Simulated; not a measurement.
**SiAs+ (singlet): inputs that go wrong**

3 inputs are run for SiAs+ (singlet) as typed; the log has to tell whether the result can be used and what must change.

Method: the settings change from run to run; program: unnamed code, Gaussian basis.

6 further runs of the same task are left out: 6 set aside as unsound or not needed. Runs told in other sessions of the task aren't counted.

## (1) What is computed

The geometry is a PBE0/def2-TZVP stationary point (not a proven minimum). No spin-orbit coupling is included. The filled d shell of As may be among the frozen orbitals whatever the setting's name suggests.

2 atoms, charge 1, spin multiplicity 1.

Atoms are counted from 1 here; the program's logs count them from 0.

Bond lengths: Si1–As2 2.340 Å.

## (2) Attempt 1

in.yaml reads:

```yaml
crystal:
  periodic: [false, false, false]
  atoms:
    - {symbol: Si, position_ang: [0.000000, 0.000000, 0.000000]}
    - {symbol: As, position_ang: [0.000000, 0.000000, 2.339600]}
basis:
  gaussian: {orbitals: 6-31G}
total_charge: 1
magnetization: {spin_polarized: false}
hamiltonian: {xc: {name: r2SCAN}}
correlation: {method: fic_mrcisd_q, electrons: valence}
scf: {omitted_lower_state_checks: [cluster_reference]}
```

The run is started by

```
$ dft run in.yaml --threads 1 --pin off --events-out ev --progress --plain --max-ram 2393MiB
```

The log of the run:

```text
Error: this correlation method needs an active space: name one as the reference
```

It took 0.06 s on 1 thread of AMD EPYC 7R43, shared host.

Diagnosis: The run was refused. This method needs an active space and has none. Fix: add an active_space block.

## (3) Attempt 2

in.yaml reads:

```yaml
crystal:
  periodic: [false, false, false]
  atoms:
    - {symbol: Si, position_ang: [0.000000, 0.000000, 0.000000]}
    - {symbol: As, position_ang: [0.000000, 0.000000, 2.339600]}
basis:
  gaussian: {orbitals: cc-pVTZ}
total_charge: 1
correlation: {active_space: {window: {electrons: 2, orbitals: 2}, places: [1, 2]}}
scf: {lower_state_search: off}
```

The command is unchanged.

The log of the run:

```text
Error: invalid value for `correlation.active_space`: name one of window, places and ras
```

It took 0.06 s on 1 thread of AMD EPYC 7R43, shared host.

**Diagnosis.** The run was refused. The active space is defined twice. Fix: keep one definition.

## (4) Attempt 3

in.yaml reads:

```yaml
crystal:
  periodic: [false, false, false]
  atoms:
    - {symbol: Si, position_ang: [0.000000, 0.000000, 0.000000]}
    - {symbol: As, position_ang: [0.000000, 0.000000, 2.339600]}
basis:
  gaussian: {orbitals: def2-SVP}
total_charge: 1
magnetization: {spin_polarized: false, initial_magnetization: 1}
hamiltonian: {xc: {name: PBE}}
correlation: {method: ccsd_t, electrons: valence, diis_vectors: 1}
output: {forces: true}
```

The command is unchanged.

The log of the run:

```text
Error: a molecule whose nuclei and cores have a total charge of 47 cannot have a net charge of 1 together with 1 unpaired electrons
```

Wall time 0.06 s (1 thread of AMD EPYC 7R43, shared host).

**Diagnosis.** The run was refused. The number of unpaired electrons doesn't fit the electron count. Cure: make charge and initial_magnetization agree.

## (5) Summary

| attempt | level | ended | cause | time |
| --- | --- | --- | --- | --- |
| 1 | 'fic_mrcisd_q'/6-31G | refused | this method needs an active space and has none | 0.06 s |
| 2 | CASSCF(2,2)/cc-pVTZ | refused | the active space is defined twice | 0.06 s |
| 3 | CCSD(T)/def2-SVP | refused | the number of unpaired electrons doesn't fit the electron count | 0.06 s |

3 refused.
